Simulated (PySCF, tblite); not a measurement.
# C₅H₁₂BrFSi: geometry, infrared bands and NMR shifts

Aim: predict the infrared bands and NMR shifts of C₅H₁₂BrFSi (`C[SiH](C)[C@H](F)CCBr`).

Computed with tblite 0.8.0 and PySCF 2.14.0, with density-fitted response routines of our own, on a single molecule in the gas phase. Atoms are numbered from 0 throughout.

## Step 1: The molecule as given

20 atoms, charge 0, multiplicity 1; geometry from: force field or distance geometry start.

Bonds of the start (Å): C0–Si1 1.85, Si1–C2 1.86, Si1–C3 1.88, C3–F4 1.38, C3–C5 1.52, C5–C6 1.52, C6–Br7 1.96, C0–H8 1.09, C0–H9 1.10, C0–H10 1.10, Si1–H11 1.47, C2–H12 1.09, C2–H13 1.09, C2–H14 1.11, C3–H15 1.08, C5–H16 1.10, C5–H17 1.10, C6–H18 1.10, C6–H19 1.09.

## Step 2: Optimising the geometry with GFN2-xTB

Job settings and geometry (Å):

```
{"job": {"kind": "relax", "xc": "GFN2-xTB", "basis": "xTB"}, "charge": 0, "multiplicity": 1}
C     -2.540400    -0.659200    -1.005800
Si    -1.122600     0.435100    -0.525900
C     -1.529900     1.425900     1.000000
C      0.425600    -0.598400    -0.242300
F      0.155300    -1.463000     0.803900
C      1.690400     0.168300     0.114200
C      2.865900    -0.778000     0.308300
Br     4.484500     0.243100     0.707900
H     -2.311200    -1.226200    -1.910300
H     -3.448100    -0.059400    -1.196400
H     -2.789200    -1.372600    -0.212500
H     -0.854000     1.368300    -1.634900
H     -0.729000     2.112700     1.266300
H     -1.718200     0.777700     1.854000
H     -2.441800     2.038300     0.831300
H      0.597500    -1.220200    -1.110900
H      1.926300     0.898400    -0.670100
H      1.540300     0.735500     1.041100
H      2.710700    -1.455100     1.162600
H      3.082700    -1.360300    -0.583500
```

Launch:

```bash
> OMP_NUM_THREADS=1 python probes_run.py task.json out
```

This one command runs all jobs of the session in turn.

Output:

```text
step      E/eV     max force
  0    -744.35787    1.212
  1    -744.41798    0.573
  2    -744.43377    0.366
  3    -744.44407    0.302
  4    -744.45492    0.248
  5    -744.46143    0.256
  6    -744.46554    0.140
  7    -744.46770    0.133
  8    -744.46912    0.110
  9    -744.47027    0.107
 10    -744.47113    0.078
 11    -744.47172    0.054
 12    -744.47212    0.045
 13    -744.47241    0.038
 14    -744.47266    0.046
 15    -744.47289    0.041
 16    -744.47314    0.039
 17    -744.47342    0.044
 18    -744.47372    0.056
 19    -744.47396    0.049
 20    -744.47413    0.031
 21    -744.47425    0.022
 22    -744.47434    0.029
 23    -744.47443    0.031
 24    -744.47451    0.022
 25    -744.47460    0.023
 26    -744.47470    0.026
 27    -744.47480    0.037
 28    -744.47490    0.030
 29    -744.47497    0.025
 30    -744.47503    0.018
 31    -744.47508    0.016
 32    -744.47513    0.019
 33    -744.47517    0.022
 34    -744.47523    0.027
 35    -744.47531    0.029
 36    -744.47540    0.032
 37    -744.47546    0.018
 38    -744.47550    0.015
 39    -744.47553    0.016
 40    -744.47557    0.022
 41    -744.47561    0.024
 42    -744.47565    0.015
 43    -744.47569    0.014
 44    -744.47574    0.018
 45    -744.47578    0.022
 46    -744.47583    0.015
 47    -744.47586    0.011
 48    -744.47587    0.010
```

Hardware: 1 thread of Arm Neoverse V1, shared host.

The steps of the relaxation: (not every step is listed)

```
step  energy from step 0 (eV)  largest force (eV/Å)
   0                   0.0000                1.2121
   1                  -0.0601                0.5727
   2                  -0.0759                0.3665
   3                  -0.0862                0.3022
   4                  -0.0970                0.2482
   5                  -0.1036                0.2557
   6                  -0.1077                0.1396
   7                  -0.1098                0.1333
   8                  -0.1112                0.1099
  11                  -0.1138                0.0542
  14                  -0.1148                0.0459
  17                  -0.1155                0.0436
  20                  -0.1163                0.0311
  23                  -0.1166                0.0309
  26                  -0.1168                0.0257
  29                  -0.1171                0.0248
  32                  -0.1173                0.0190
  35                  -0.1174                0.0294
  38                  -0.1176                0.0146
  41                  -0.1177                0.0239
  43                  -0.1178                0.0139
  44                  -0.1179                0.0184
  45                  -0.1179                0.0224
  46                  -0.1180                0.0154
  47                  -0.1180                0.0112
  48                  -0.1180                0.0101
```

Close pairs (by a distance rule), those that changed most:

```
  bond  before (Å)  after (Å)  change (Å)
Si1–C3       1.883      1.937      +0.054
C0–Si1       1.854      1.897      +0.042
Si1–C2       1.864      1.897      +0.033
C2–H14       1.111      1.086      -0.026
 C0–H9       1.105      1.085      -0.019
C3–H15       1.082      1.097      +0.015
C6–H18       1.101      1.089      -0.012
 C3–F4       1.384      1.395      +0.012
```

The next job starts from the end point, and lists it.

## Step 3: Vibrational analysis with GFN2-xTB

Job settings and geometry (Å):

```
{"job": {"kind": "ir", "xc": "GFN2-xTB", "basis": "xTB"}, "charge": 0, "multiplicity": 1}
C     -2.558076    -0.674310    -1.031005
Si    -1.137237     0.493583    -0.567997
C     -1.510520     1.462017     1.020418
C      0.414753    -0.615760    -0.234317
F      0.110152    -1.472650     0.824007
C      1.671346     0.164302     0.122474
C      2.859816    -0.762075     0.307876
Br     4.473158     0.249736     0.741360
H     -2.337609    -1.233122    -1.936031
H     -3.476930    -0.122231    -1.201370
H     -2.745264    -1.393825    -0.238158
H     -0.767125     1.382306    -1.681903
H     -0.713428     2.158372     1.265325
H     -1.633864     0.789876     1.866102
H     -2.425954     2.037271     0.921600
H      0.622426    -1.280986    -1.081332
H      1.870982     0.879402    -0.677546
H      1.497316     0.721077     1.045474
H      2.698289    -1.453108     1.134215
H      3.082622    -1.319199    -0.602229
```

Output:

```text
mode    cm-1     km/mol
  1      26.9      0.36
  2      66.6      2.19
  3      74.0      1.63
  4      88.1      6.42
  5     113.8      0.17
  6     120.4      0.64
  7     141.5      0.03
  8     151.2      0.79
  9     177.1      8.04
 10     208.2      1.31
 11     287.5     11.29
 12     342.7     23.80
 13     442.9      1.85
 14     590.5     39.04
 15     609.2     53.03
 16     642.3     78.37
 17     691.3     30.36
 18     745.5     10.96
 19     766.2      4.62
 20     776.8      3.33
 21     798.6      0.73
 22     835.2    190.45
 23     837.7    113.66
 24     860.9    251.41
 25     919.5     34.34
 26    1026.9     23.62
 27    1050.9     18.55
 28    1077.7      6.19
 29    1134.5      0.95
 30    1199.2      9.19
 31    1246.3     51.81
 32    1261.6      2.72
 33    1295.8      7.39
 34    1336.5     19.69
 35    1369.0     24.28
 36    1371.6     10.17
 37    1441.9      1.06
 38    1467.3      0.77
 39    1471.6      0.07
 40    1474.7      1.83
 41    1477.5      0.11
 42    1482.2      1.20
 43    2191.4    311.28
 44    2903.3     43.04
 45    2983.0      4.86
 46    2990.1     10.78
 47    2996.1     27.06
 48    3006.5      9.52
 49    3029.4      8.31
 50    3034.4     19.47
 51    3036.9     25.05
 52    3039.8     17.76
 53    3046.7      2.67
 54    3050.1     45.41
```

The strongest bands and the atoms that carry them (share of the mass-weighted mode):

```
cm⁻¹  km/mol                                 atoms
 609    53.0                     H11 67 %, C6 11 %
 642    78.4                              H11 82 %
 835   190.4           H12 31 %, Si1 24 %, C2 13 %
 838   113.7  H8 24 %, H10 22 %, H13 14 %, C0 12 %
 861   251.4           H9 22 %, H14 18 %, Si1 13 %
1246    51.8          H19 36 %, H15 22 %, H18 21 %
2191   311.3                              H11 97 %
3050    45.4                     H9 69 %, H14 24 %
```

## Step 4: NMR shieldings: PBE0/pcSseg-1

The job, as its differences from that of step 3:

```diff
@@ -1,2 +1,2 @@
-{"job": {"kind": "ir", "xc": "GFN2-xTB", "basis": "xTB"}, "charge": 0, "multiplicity": 1}
+{"job": {"kind": "nmr", "xc": "PBE0", "basis": "pcSseg-1"}, "charge": 0, "multiplicity": 1}
 C     -2.558076    -0.674310    -1.031005
```

Method: GIAO PBE0/pcSseg-1 NMR shielding, non-relativistic, gas phase.

Output:

```text
coarse grid: 74608 points
cycle   1  E = -3160.1082942875  dE = -7.330e-01  |g| = 8.925e-01  |ddm| = 3.896e+00
cycle   2  E = -3160.0763554590  dE =  3.194e-02  |g| = 8.261e-01  |ddm| = 1.024e+00
cycle   3  E = -3160.1836745845  dE = -1.073e-01  |g| = 2.173e-01  |ddm| = 7.101e-01
cycle   4  E = -3160.1905854996  dE = -6.911e-03  |g| = 5.377e-02  |ddm| = 1.545e-01
cycle   5  E = -3160.1910628575  dE = -4.774e-04  |g| = 1.005e-02  |ddm| = 4.345e-02
cycle   6  E = -3160.1910861207  dE = -2.326e-05  |g| = 1.497e-03  |ddm| = 9.890e-03
cycle   7  E = -3160.1910864530  dE = -3.323e-07  |g| = 8.123e-04  |ddm| = 1.998e-03
final grid: 157112 points
cycle   8  E = -3160.1910289938  dE =  7.335e-08  |g| = 1.154e-03  |ddm| = 2.699e-03
cycle   9  E = -3160.1910285783  dE =  4.155e-07  |g| = 1.711e-03  |ddm| = 2.445e-03
cycle  10  E = -3160.1910293408  dE = -7.625e-07  |g| = 8.630e-05  |ddm| = 1.497e-03
cycle  11  E = -3160.1910293418  dE = -1.011e-09  |g| = 7.672e-06  |ddm| = 7.784e-05
cycle  12  E = -3160.1910293418  dE =  4.547e-13  |g| = 5.861e-06  |ddm| = 1.231e-05
converged SCF energy = -3160.1910293418

GIAO shielding tensors (ppm)
atom      isotropic    diamagn.    paramagn.     s11        s22        s33       span
  0 C      192.295     253.245     -60.951    185.825    192.508    198.552     12.727
  1 Si     366.341     881.636    -515.296    333.361    369.120    396.541     63.181
  2 C      195.223     254.254     -59.030    192.029    193.167    200.473      8.444
  3 C       94.216     251.576    -157.359     55.302     80.677    146.669     91.366
  4 F      433.837     477.756     -43.920    385.654    421.799    494.057    108.403
  5 C      144.273     250.241    -105.968    122.518    138.318    171.984     49.466
  6 C      142.741     243.594    -100.854    108.466    144.102    175.655     67.189
  7 Br    2322.700    3120.260    -797.560   1838.901   2095.499   3033.701   1194.800
  8 H       31.517      30.613       0.904     26.568     28.755     39.228     12.660
  9 H       31.589      28.707       2.882     26.576     28.717     39.473     12.897
 10 H       31.192      31.365      -0.173     26.602     29.703     37.272     10.670
 11 H       27.484      30.586      -3.102     24.236     26.126     32.091      7.855
 12 H       31.480      31.974      -0.494     25.941     29.940     38.560     12.620
 13 H       31.316      32.086      -0.770     27.063     29.385     37.502     10.439
 14 H       31.640      29.335       2.305     26.585     28.611     39.724     13.140
 15 H       27.240      33.892      -6.652     24.581     27.916     29.223      4.641
 16 H       30.012      31.880      -1.869     24.116     32.723     33.195      9.079
 17 H       29.382      32.757      -3.375     23.501     29.994     34.653     11.152
 18 H       27.686      28.296      -0.609     20.049     28.787     34.223     14.174
 19 H       28.331      28.017       0.314     20.974     29.225     34.794     13.819
```

It took 62 s on 1 thread of Arm Neoverse V1, shared host; peak memory 1.1 GiB.

The references, computed at this level on geometries of the same kind, shield at (ppm): 1H TMS 31.72, 13C TMS 186.9, 29Si TMS 349.2, 19F CFCl3 170.9, 79Br HBr 2622. Their shielding less the atom's gives the shift. The references are single molecules in the gas phase, so shifts against H2O, NH3, PH3, H3PO4 or CFCl3 are not on the usual liquid scales and can be off by tens of ppm. Atoms listed in one row are averaged.

```
        atoms                               environment  σ (ppm)  δ (ppm)  δ scaled to CDCl3
           C3                 sp3 CH bonded to F and Si     94.2     92.7               88.6
           C6                      sp3 CH2 bonded to Br    142.7     44.2               26.4
           C5                                   sp3 CH2    144.3     42.7               39.7
           C0                methyl carbon bonded to Si    192.3     -5.4               -7.2
           C2                methyl carbon bonded to Si    195.2     -8.3              -10.0
          H15  hydrogen on an sp3 CH bonded to F and Si    27.24     4.48               4.33
          H11       hydrogen on a silicon bonded to 3 C    27.48     4.23                  –
          H18       hydrogen on an sp3 CH2 bonded to Br    27.69     4.03               3.91
          H19       hydrogen on an sp3 CH2 bonded to Br    28.33     3.39               3.30
          H17                    hydrogen on an sp3 CH2    29.38     2.33               2.31
          H16                    hydrogen on an sp3 CH2    30.01     1.71               1.71
  H8, H9, H10  hydrogen on a methyl carbon bonded to Si    31.43     0.28               0.37
H12, H13, H14  hydrogen on a methyl carbon bonded to Si    31.48     0.24               0.33
          Si1                  silicon bonded to 3 C, H    366.3    -17.2                  –
           F4                 fluorine on an sp3 carbon    433.8   -262.9                  –
          Br7                       bromine bonded to C     2323      299                  –
```

The scaled column applies a straight-line fit of computed shieldings to shifts measured in CDCl3, with any fitted terms for Cl, Br or S neighbours, and one for carbons that bear F (root-mean-square error 0.16 ppm for H, 1.9 ppm for C).

Charges from the same density, by scheme (e):

```
atoms  Mulliken    IAO  Hirshfeld  ESP fit
   C0     -0.63  -0.72      -0.21    -0.66
  Si1      0.80   0.91       0.38     0.65
   C2     -0.63  -0.72      -0.21    -0.57
   C3     -0.11  -0.08      -0.02     0.08
   F4     -0.35  -0.34      -0.12    -0.26
   C5     -0.24  -0.27      -0.09     0.12
   C6     -0.18  -0.28      -0.05    -0.47
  Br7     -0.18  -0.08      -0.07    -0.12
```

Mayer bond orders: C0–Si1 0.98, Si1–C2 0.97, Si1–C3 0.80, C3–F4 0.80, C3–C5 1.02, C5–C6 1.00, C6–Br7 1.01.

Orbitals, density, ELF and potential are computed afterwards from the orbital file.

Frontier orbitals at PBE0/pcSseg-1, with the share of their density that lies nearest to each atom:

```
orbital  energy (eV)                                     lies on
   HOMO        -7.70                            Br7 63 %; C3 9 %
   LUMO         0.10  Br7 41 %; C6 26 %; H18, H19 about 7 % each
```

ELF in a plane through or near 11 of the atoms.

Ten even steps from ' ' (0.00) to '@' (1.00):
```
                                                        
                                                        
                                                        
                          ..##%%++  ....                
          ::::            **@@@@@@--@@@@##              
      ..--++**--    ::..  ==@@@@@@**@@@@@@::            
    ..==##%%%%**  ..@@@@--  **%%++++@@@@@@::            
  ..--##++::##**  --@@@@##  ..##%%##**++..              
  ::++##::**::++..--@@@@++  ::##%%%%--                  
  ::**%%==--==##**%%==--****##..--..--....::..          
  ..++%%%%****++..%%++@@##++@@::::==%%**@@@@%%          
    ::++==..==%%%%++..++++--%%++==@@==++@@@@@@..        
      ..    ##@@@@##  ##@@@@**::--##----@@@@%%          
            %%@@@@**  @@@@@@**    ##@@%%==--..          
            ::##**    %%@@@@--  ..@@@@@@--              
                      ..++--      @@@@@@::              
                                  ..--::                
                                                        
                                                        
                                                        
```
The map spans 14.1 Å across and 10.1 Å up, centred on the molecule. Atoms in the plane (x, y in Å): C0 (2.6, -1.2), C3 (-0.5, -0.6), C5 (-1.6, 0.2), Br7 (-4.5, 0.7), H8 (2.4, -2.2), H9 (3.6, -0.9), H12 (0.8, 2.5), H14 (2.5, 2.1), H15 (-0.6, -1.7), H17 (-1.5, 1.2), H19 (-3.1, -1.4).

On the surface of density 0.002 e/bohr³ the electrostatic potential runs from -0.86 V near F4 to 1.05 V near H19.

## Step 5: Summary of results

| quantity | value |
| --- | --- |
| strongest single infrared mode (GFN2-xTB) | 2191 cm⁻¹, 311 km/mol |
| zero-point energy (GFN2-xTB) | 98.4 kcal/mol |
| 13C shifts against TMS (PBE0/pcSseg-1) | 92.7, 44.2, 42.7, -5.4, -8.3 ppm |
| 1H shifts against TMS (PBE0/pcSseg-1, means over atoms taken as alike) | 4.48, 4.23, 4.03, 3.39, 2.33, 1.71, 0.28, 0.24 ppm |
| 29Si shifts against TMS (PBE0/pcSseg-1) | -17.2 ppm |
| 19F shifts against CFCl3 (PBE0/pcSseg-1) | -262.9 ppm |
| 79Br shifts against HBr (PBE0/pcSseg-1) | 299 ppm |
| surface potential, least and greatest | -0.86 V and 1.05 V |

Over 48 steps the energy fell by 0.118 eV; of the close pairs, Si1–C3 changed most, 1.883 to 1.937 Å. All 54 modes are real, so the xTB geometry is a minimum. The strongest single mode, at 2191 cm⁻¹, moves mainly H11. GFN2-xTB is a fitted tight-binding method: band positions and strengths are rough. Its intensities can rank the bands wrongly. C6 stands next to heavy halogen, whose spin-orbit shielding this run leaves out, so the computed shift lies too far downfield, most of all for carbon beside Br or I. The most deshielded hydrogen is H15 (hydrogen on an sp3 CH bonded to F and Si), at 4.48 ppm: its carbon carries F, an electronegative neighbour. At PBE0/pcSseg-1: Shielding is most anisotropic at Br7 (span 1195 ppm, paramagnetic term -798 ppm). Spin-orbit coupling is left out, which matters for shieldings and couplings at and beside the heavy atoms.
